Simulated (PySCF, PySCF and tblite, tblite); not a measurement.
# arachno-B5H11 (Cl for H, site c on B) (B₅H₁₀Cl): a path driven as a shift of bonds, and NMR exchange

Aim: the barrier and rate of a shift of bonds in arachno-B5H11 (Cl for H, site c on B) (B₅H₁₀Cl), and what it does to NMR lines.

Computed with tblite 0.8.0 (tight binding) and PySCF 2.14.0 (DFT, with response routines of our own); each step states its level. Atoms count from 0 throughout.

## 1. The starting structure

16 atoms, charge 0, multiplicity 1; geometry from: force field or distance geometry start.

Bonds of the start (Å): B0–B2 1.75, B0–B3 1.96, B0–H10 1.41, B0–H13 1.18, B0–H5 1.17, B1–B2 1.89, B1–B3 1.80, B1–B4 1.75, B1–H11 1.31, B1–H12 1.24, B1–H6 1.18, B2–B3 1.79, B2–H10 1.26, B2–H11 1.32, B2–H7 1.18, B3–B4 1.96, B3–Cl8 1.88, B3–H15 1.20, B4–H12 1.40, B4–H14 1.18, B4–H9 1.17.

## 2. GFN2-xTB relaxation, start minimum

Job settings and geometry (Å):

```
{"job": {"xc": "GFN2-xTB", "basis": "xTB", "kind": "relax"}, "charge": 0, "multiplicity": 1}
B     -1.354600     0.228700     1.144500
B      0.866100     0.397400    -0.933200
B     -0.087600     1.234500     0.473000
B      0.373600    -0.493300     0.552900
B      0.310600    -1.231300    -1.266400
H     -1.553500     0.327900     2.295600
H      1.993200     0.736900    -0.990000
H      0.555000     1.999000     1.098100
Cl     1.807400    -0.792500     1.726600
H      1.126600    -2.013900    -1.566900
H     -1.316300     1.513700     0.572700
H      0.092000     1.452000    -0.814700
H      0.487500    -0.059900    -2.018400
H     -2.209100    -0.296800     0.525600
H     -0.802600    -1.520300    -1.510800
H     -0.295800    -1.473100     0.699900
```

Started as:

```bash
$ OMP_NUM_THREADS=1 python ens_run.py task.json out
```

The driver reads the study from task.json and runs its stages one after another.

What it wrote:

```text
step      E/eV     max force
  0    -429.16321    0.280
  1    -429.16667    0.153
  2    -429.16843    0.073
  3    -429.16875    0.050
  4    -429.16899    0.028
  5    -429.16909    0.025
  6    -429.16919    0.025
  7    -429.16924    0.018
  8    -429.16927    0.013
  9    -429.16929    0.012
 10    -429.16930    0.014
 11    -429.16932    0.012
 12    -429.16933    0.010
 13    -429.16934    0.008
 14    -429.16935    0.010
 15    -429.16936    0.008
 16    -429.16936    0.005
 17    -429.16936    0.005
 18    -429.16937    0.007
 19    -429.16937    0.007
 20    -429.16938    0.005
 21    -429.16938    0.004
 22    -429.16938    0.005
 23    -429.16938    0.005
 24    -429.16938    0.004
 25    -429.16939    0.003
```

The energy fell by 0.006 eV, and the atoms moved 0.01 Å (root mean square).

## 3. Relaxed scan, to the middle

Job settings and geometry (Å):

```
{"job": {"xc": "GFN2-xTB", "basis": "xTB", "coordinate": [["d", [10, 2], 1], ["d", [5, 2], -1]], "kind": "drive"}, "charge": 0, "multiplicity": 1}
B     -1.362965     0.233869     1.146475
B      0.869780     0.393059    -0.924072
B     -0.095687     1.238245     0.472216
B      0.375493    -0.500313     0.562888
B      0.309966    -1.230432    -1.272093
H     -1.548902     0.329483     2.299149
H      1.991776     0.732795    -0.988408
H      0.550672     1.994434     1.095797
Cl     1.805174    -0.785767     1.724657
H      1.128880    -2.013061    -1.571048
H     -1.312306     1.517738     0.577088
H      0.096251     1.456130    -0.814693
H      0.489127    -0.059608    -2.028199
H     -2.211852    -0.294225     0.528684
H     -0.801471    -1.529408    -1.509964
H     -0.291524    -1.473995     0.690101
```

What it wrote:

```text
point  coordinate     E/eV
  0     -1.112     -429.14638
  1     -0.968     -429.08301
  2     -0.819     -428.98462
  3     -0.665     -428.86549
  4     -0.503     -428.74899
  5     -0.336     -429.04120
  6     -0.160     -429.08986
  7     -0.012     -429.06808
```

The highest point is number 4, 9.2 kcal/mol above the first.

## 4. Relaxed scan, from the middle, back

Job settings and geometry (Å):

```
{"job": {"xc": "GFN2-xTB", "basis": "xTB", "coordinate": [["d", [10, 2], 1], ["d", [5, 2], -1]], "kind": "drive"}, "charge": 0, "multiplicity": 1}
B     -1.352127     0.576512     1.344867
B      1.064275     0.967166    -0.908423
B      0.232877     1.064627     0.529000
B     -0.148979    -0.606576     0.883951
B      0.216614    -1.364250    -1.462270
H     -1.389986     0.964079     2.445327
H      2.233991     1.052853    -1.007041
H      0.350074     2.112452     1.038494
Cl     1.129959    -1.184151     2.001571
H      0.883881    -2.326916    -1.527151
H     -2.257565     0.864261     0.643246
H      0.477698     1.658845    -1.672484
H      0.863473    -0.328533    -1.567246
H     -1.334251    -0.773660     1.420935
H     -0.801535    -1.337615    -2.045145
H     -0.190364    -1.333393    -0.132903
```

What it wrote:

```text
point  coordinate     E/eV
  0     -0.169     -429.09095
  1     -0.316     -429.08722
  2     -0.464     -429.06095
  3     -0.614     -429.01857
  4     -0.766     -428.96223
  5     -0.960     -429.40150
  6     -1.101     -429.44017
  7     -1.240     -429.43429
```

The highest point is number 4, 3.0 kcal/mol above the first.

## 5. Relaxed scan, from the middle, on

job is that of step 4.

What it wrote:

```text
point  coordinate     E/eV
  0      0.127     -429.02592
  1      0.307     -429.29757
  2      0.465     -429.71357
  3      0.622     -429.72426
  4      0.778     -429.73177
  5      0.935     -429.73513
  6      1.091     -429.73436
  7      1.247     -429.72893
```

## 6. Nudged elastic band, leg 1

Job settings and geometry (Å):

```
{"job": {"xc": "GFN2-xTB", "basis": "xTB", "kind": "neb"}, "charge": 0, "multiplicity": 1}
B     -1.366248     0.276435     1.302275
B      0.880725     0.788506    -0.890103
B     -0.039467     1.170257     0.623364
B      0.370847    -0.405853     0.770865
B      0.135176    -1.400133    -1.279383
H     -1.659118     0.649558     2.377396
H      2.055618     0.855103    -0.894579
H      0.410811     2.069580     1.226417
Cl     1.678314    -0.969074     1.797053
H      0.907373    -2.248746    -1.525002
H     -1.307789     1.318674     0.438199
H      0.353892     1.616412    -1.553731
H      0.614254    -0.293432    -1.631674
H     -2.098843    -0.522256     0.847289
H     -0.961044    -1.493009    -1.690781
H     -0.005915    -1.381758     0.038129
```

What it wrote:

```text
image   E - E0 / eV
  0       0.0000
  1       0.0204
  2       0.1191
  3       0.3342
  4       0.4295
  5       0.3700
  6       0.3506
```

The highest point is number 4, 9.9 kcal/mol above the first.

## 7. Saddle search, leg 1

Job settings and geometry (Å):

```
{"job": {"xc": "GFN2-xTB", "basis": "xTB", "kind": "saddle"}, "charge": 0, "multiplicity": 1}
B     -1.322296     0.449746     1.337149
B      0.985768     0.967400    -0.954612
B      0.231313     1.073606     0.547970
B      0.102759    -0.567085     0.923600
B      0.183783    -1.372886    -1.403271
H     -1.509834     0.894719     2.410215
H      2.155400     1.022391    -1.075863
H      0.386677     2.097110     1.089973
Cl     1.146611    -1.259969     2.122816
H      0.943734    -2.246609    -1.588950
H     -1.837135     1.040610     0.440811
H      0.400635     1.710806    -1.666838
H      0.691466    -0.267638    -1.612030
H     -1.637595    -0.725557     1.319835
H     -0.901604    -1.459470    -1.841399
H     -0.019684    -1.357175    -0.049407
```

What it wrote:

```text
step      E/eV     max force
  0    -429.01443   0.0547
  1    -429.02311   0.0778
  2    -429.02684   0.0926
  3    -429.02753   0.0142
  4    -429.02750   0.0236
  5    -429.02760   0.0051
  6    -429.02761   0.0000
lowest wavenumbers (cm-1): -330.7 96.8 106.5 189.9 211.3 233.0
```

Point group C1; 1 imaginary mode, 331i cm⁻¹, carried by H13, B3, H10. Steps downhill from it reached both ends.

## 8. Nudged elastic band, leg 2

Job settings and geometry (Å):

```
{"job": {"xc": "GFN2-xTB", "basis": "xTB", "kind": "neb"}, "charge": 0, "multiplicity": 1}
B     -1.321604     0.577281     1.376115
B      1.039874     0.977509    -0.926841
B      0.209171     1.075220     0.514318
B     -0.126161    -0.609187     0.901862
B      0.209334    -1.366344    -1.463766
H     -1.441379     0.922299     2.491018
H      2.214755     1.030126    -0.989029
H      0.323200     2.129307     1.013210
Cl     1.130576    -1.217499     2.022331
H      0.903597    -2.308788    -1.537042
H     -2.147575     0.932259     0.615953
H      0.501673     1.678411    -1.715386
H      0.822325    -0.314825    -1.589967
H     -1.335999    -0.771285     1.400847
H     -0.820875    -1.372155    -2.025611
H     -0.164605    -1.328297    -0.124533
```

What it wrote:

```text
image   E - E0 / eV
  0       0.0000
  1       0.0482
  2      -0.1844
  3      -0.3675
  4      -0.5526
  5      -0.6308
  6      -0.6449
```

The highest point is number 1, 1.1 kcal/mol above the first.

## 9. Saddle search, leg 2

Job settings and geometry (Å):

```
{"job": {"xc": "GFN2-xTB", "basis": "xTB", "kind": "saddle"}, "charge": 0, "multiplicity": 1}
B     -1.398188     0.588093     1.331165
B      1.069690     1.015420    -0.901249
B      0.309293     1.013018     0.584148
B     -0.224513    -0.605377     0.866904
B      0.199824    -1.393274    -1.514987
H     -1.495470     0.951245     2.442291
H      2.240571     0.987649    -1.014084
H      0.516462     1.957438     1.246706
Cl     1.218474    -0.820320     1.930093
H      0.889574    -2.341466    -1.537068
H     -2.271071     0.871955     0.599355
H      0.531622     1.722285    -1.680311
H      0.783375    -0.339384    -1.630940
H     -1.334961    -0.827008     1.453122
H     -0.838787    -1.431189    -2.057035
H     -0.195896    -1.349084    -0.118110
```

What it wrote:

```text
step      E/eV     max force
  0    -429.04508   0.0437
  1    -429.04853   0.0502
  2    -429.04874   0.0054
  3    -429.04875   0.0017
lowest wavenumbers (cm-1): -136.0 85.8 144.7 170.3 204.7 232.5
```

Point group C1; 1 imaginary mode, 136i cm⁻¹, carried by B2, Cl8, B3. It was not shown to link both ends.

## 10. Saddle search, leg 2

Job settings and geometry (Å):

```
{"job": {"xc": "GFN2-xTB", "basis": "xTB", "kind": "saddle"}, "charge": 0, "multiplicity": 1}
B     -1.389081     0.568611     1.341217
B      1.075565     0.971502    -0.907128
B      0.250717     1.057216     0.536778
B     -0.181648    -0.594425     0.864692
B      0.217223    -1.371115    -1.483990
H     -1.355626     0.975463     2.431650
H      2.249253     1.011910    -0.990402
H      0.398800     2.072687     1.098817
Cl     1.157228    -1.059486     1.972890
H      0.890334    -2.330293    -1.525344
H     -2.346791     0.831207     0.696302
H      0.522886     1.674201    -1.684642
H      0.849672    -0.332422    -1.583126
H     -1.336559    -0.782218     1.445629
H     -0.794881    -1.358219    -2.076131
H     -0.207091    -1.334619    -0.137214
```

What it wrote:

```text
step      E/eV     max force
  0    -429.02592   0.3875
  1    -429.05728   0.2730
  2    -429.06901   0.2218
  3    -429.06785   0.1346
  4    -429.06007   0.1402
  5    -429.05485   0.1414
  6    -429.05200   0.0790
  7    -429.04644   0.1020
  8    -429.04728   0.1559
  9    -429.04775   0.0414
 10    -429.04858   0.0613
 11    -429.04875   0.0059
 12    -429.04875   0.0000
lowest wavenumbers (cm-1): -135.8 85.7 144.7 170.1 204.5 232.2
```

Point group C1; 1 imaginary mode, 136i cm⁻¹, carried by B2, Cl8, B3. It was not shown to link both ends.

## 11. DFT refinement, start: B3LYP-D3(BJ)/def2-SVP

Job settings and geometry (Å):

```
{"job": {"xc": "B3LYP", "basis": "def2-SVP", "kind": "refine"}, "charge": 0, "multiplicity": 1}
B     -1.366248     0.276435     1.302275
B      0.880725     0.788506    -0.890103
B     -0.039467     1.170257     0.623364
B      0.370847    -0.405853     0.770865
B      0.135176    -1.400133    -1.279383
H     -1.659118     0.649558     2.377396
H      2.055618     0.855103    -0.894579
H      0.410811     2.069580     1.226417
Cl     1.678314    -0.969074     1.797053
H      0.907373    -2.248746    -1.525002
H     -1.307789     1.318674     0.438199
H      0.353892     1.616412    -1.553731
H      0.614254    -0.293432    -1.631674
H     -2.098843    -0.522256     0.847289
H     -0.961044    -1.493009    -1.690781
H     -0.005915    -1.381758     0.038129
```

What it wrote:

```text
step      E/eV     max force
  0    -16061.01372   1.4362
  1    -16061.38641   0.8391
  2    -16061.61334   0.4642
  3    -16061.73566   0.5860
  4    -16061.81562   0.6866
  5    -16061.89958   0.7931
  6    -16061.99904   0.7717
  7    -16062.08458   0.5447
  8    -16062.11252   0.5439
  9    -16062.13351   0.4957
 10    -16062.14723   0.7496
 11    -16062.15901   0.5469
 12    -16062.16397   0.4911
 13    -16062.17779   0.6148
 14    -16062.18819   0.2512
 15    -16062.19251   0.2600
 16    -16062.19402   0.1617
 17    -16062.19730   0.1151
 18    -16062.19824   0.0945
 19    -16062.19901   0.0307
 20    -16062.19918   0.0342
 21    -16062.19932   0.0139
```

Run time: 4.2 min. Hardware: 1 thread of Intel Xeon Platinum 8488C, shared host; peak memory 0.63 GiB.

Relaxing gained 1.186 eV and moved the atoms by 0.31 Å on average (rms).

**DFT refinement, saddle of leg 1: B3LYP-D3(BJ)/def2-SVP**

Job settings and geometry (Å):

```
{"job": {"xc": "B3LYP", "basis": "def2-SVP", "kind": "refine"}, "charge": 0, "multiplicity": 1}
B     -1.339945     0.466863     1.388523
B      1.009900     0.942006    -0.947015
B      0.207328     1.081559     0.528451
B      0.051933    -0.551792     0.872407
B      0.205504    -1.373359    -1.416096
H     -1.448844     0.925931     2.466566
H      2.181888     1.032844    -1.011357
H      0.336673     2.125837     1.032835
Cl     1.195505    -1.253684     1.981805
H      0.928490    -2.292702    -1.504796
H     -1.972617     0.999855     0.537504
H      0.430357     1.650184    -1.697548
H      0.805485    -0.306622    -1.583141
H     -1.613375    -0.722281     1.433806
H     -0.821006    -1.397454    -1.983406
H     -0.157274    -1.327184    -0.098537
```

What it wrote:

```text
step      E/eV     max force
  0    -16060.11645   1.2282
  1    -16060.46128   0.7352
  2    -16060.64970   0.5767
  3    -16060.77124   0.3417
  4    -16060.82781   0.2742
  5    -16060.80436   0.7217
  6    -16060.82832   0.2551
  7    -16060.81510   0.4666
  8    -16060.83014   0.1559
  9    -16060.82846   0.2331
 10    -16060.82722   0.2341
 11    -16060.83286   0.1585
 12    -16060.83992   0.3690
 13    -16060.83798   0.1009
 14    -16060.84533   0.1016
 15    -16060.85656   0.1318
 16    -16060.86814   0.1597
 17    -16060.87537   0.1725
 18    -16060.88783   0.1983
 19    -16060.90231   0.2233
 20    -16060.91785   0.2434
 21    -16060.93402   0.2780
 22    -16060.94526   0.2787
 23    -16060.96593   0.2817
 24    -16060.98193   0.3038
```

Wall time 4.7 min (1 thread of Intel Xeon Platinum 8488C, shared host); peak memory 0.58 GiB.

**What went wrong.** The run ended before it met its thresholds. Numbers from the part that failed are no properties of the molecule.

## 12. Shieldings, start: PBE0/pcSseg-1

Job settings and geometry (Å):

```
{"job": {"kind": "nmr", "xc": "PBE0", "basis": "pcSseg-1", "pop": false}, "charge": 0, "multiplicity": 1}
B     -1.366248     0.276435     1.302275
B      0.880725     0.788506    -0.890103
B     -0.039467     1.170257     0.623364
B      0.370847    -0.405853     0.770865
B      0.135176    -1.400133    -1.279383
H     -1.659118     0.649558     2.377396
H      2.055618     0.855103    -0.894579
H      0.410811     2.069580     1.226417
Cl     1.678314    -0.969074     1.797053
H      0.907373    -2.248746    -1.525002
H     -1.307789     1.318674     0.438199
H      0.353892     1.616412    -1.553731
H      0.614254    -0.293432    -1.631674
H     -2.098843    -0.522256     0.847289
H     -0.961044    -1.493009    -1.690781
H     -0.005915    -1.381758     0.038129
```

What it wrote:

```text
coarse grid: 13256 points
cycle   1  E = -589.9753512893  dE =  5.080e-01  |g| = 2.800e-01  |ddm| = 3.414e+00
cycle   2  E = -589.9828124734  dE = -7.461e-03  |g| = 2.615e-01  |ddm| = 7.411e-01
cycle   3  E = -590.0018766513  dE = -1.906e-02  |g| = 6.471e-02  |ddm| = 3.879e-01
cycle   4  E = -590.0031138075  dE = -1.237e-03  |g| = 1.967e-02  |ddm| = 1.040e-01
cycle   5  E = -590.0032362601  dE = -1.225e-04  |g| = 4.002e-03  |ddm| = 2.832e-02
cycle   6  E = -590.0032411423  dE = -4.882e-06  |g| = 1.256e-03  |ddm| = 6.935e-03
final grid: 121512 points
cycle   7  E = -590.0330515885  dE = -5.487e-05  |g| = 5.449e-03  |ddm| = 4.932e-02
cycle   8  E = -590.0330518925  dE = -3.039e-07  |g| = 5.155e-03  |ddm| = 1.280e-02
cycle   9  E = -590.0330601120  dE = -8.220e-06  |g| = 1.095e-03  |ddm| = 7.181e-03
cycle  10  E = -590.0330604221  dE = -3.101e-07  |g| = 1.860e-04  |ddm| = 1.552e-03
cycle  11  E = -590.0330604318  dE = -9.718e-09  |g| = 4.660e-05  |ddm| = 2.461e-04
cycle  12  E = -590.0330604324  dE = -6.132e-10  |g| = 1.745e-05  |ddm| = 8.478e-05
converged SCF energy = -590.0330604324

GIAO shielding tensors (ppm)
atom      isotropic    diamagn.    paramagn.     s11        s22        s33       span
  0 B       82.631     197.353    -114.722     38.245     62.635    147.013    108.768
  1 B      112.458     196.932     -84.474     96.706    119.076    121.593     24.888
  2 B       62.777     199.446    -136.669      4.879     57.274    126.178    121.300
  3 B       85.623     198.197    -112.574     52.280     87.045    117.543     65.263
  4 B       96.983     197.064    -100.081     68.803    104.428    117.720     48.917
  5 H       27.137      29.060      -1.923     24.387     27.374     29.650      5.264
  6 H       28.855      29.781      -0.926     26.723     27.516     32.325      5.601
  7 H       25.346      29.558      -4.211     22.270     26.286     27.483      5.213
  8 Cl     807.378    1148.616    -341.238    650.425    823.342    948.366    297.941
  9 H       27.745      29.712      -1.967     26.031     26.791     30.412      4.381
 10 H       32.071      31.404       0.667     26.012     32.697     37.504     11.492
 11 H       27.613      29.348      -1.735     25.613     27.149     30.077      4.463
 12 H       36.026      33.357       2.669     30.472     35.682     41.923     11.452
 13 H       26.107      30.528      -4.421     22.430     26.116     29.776      7.346
 14 H       27.904      30.518      -2.614     26.147     27.092     30.472      4.325
 15 H       31.779      34.714      -2.935     27.684     33.251     34.402      6.718
```

It took 16 s on 1 thread of Intel Xeon Platinum 8488C, shared host; peak memory 0.74 GiB.

Key values: HOMO -8.44 eV, LUMO -2.74 eV; dipole 1.28 D.

[end of part 1 of 2]
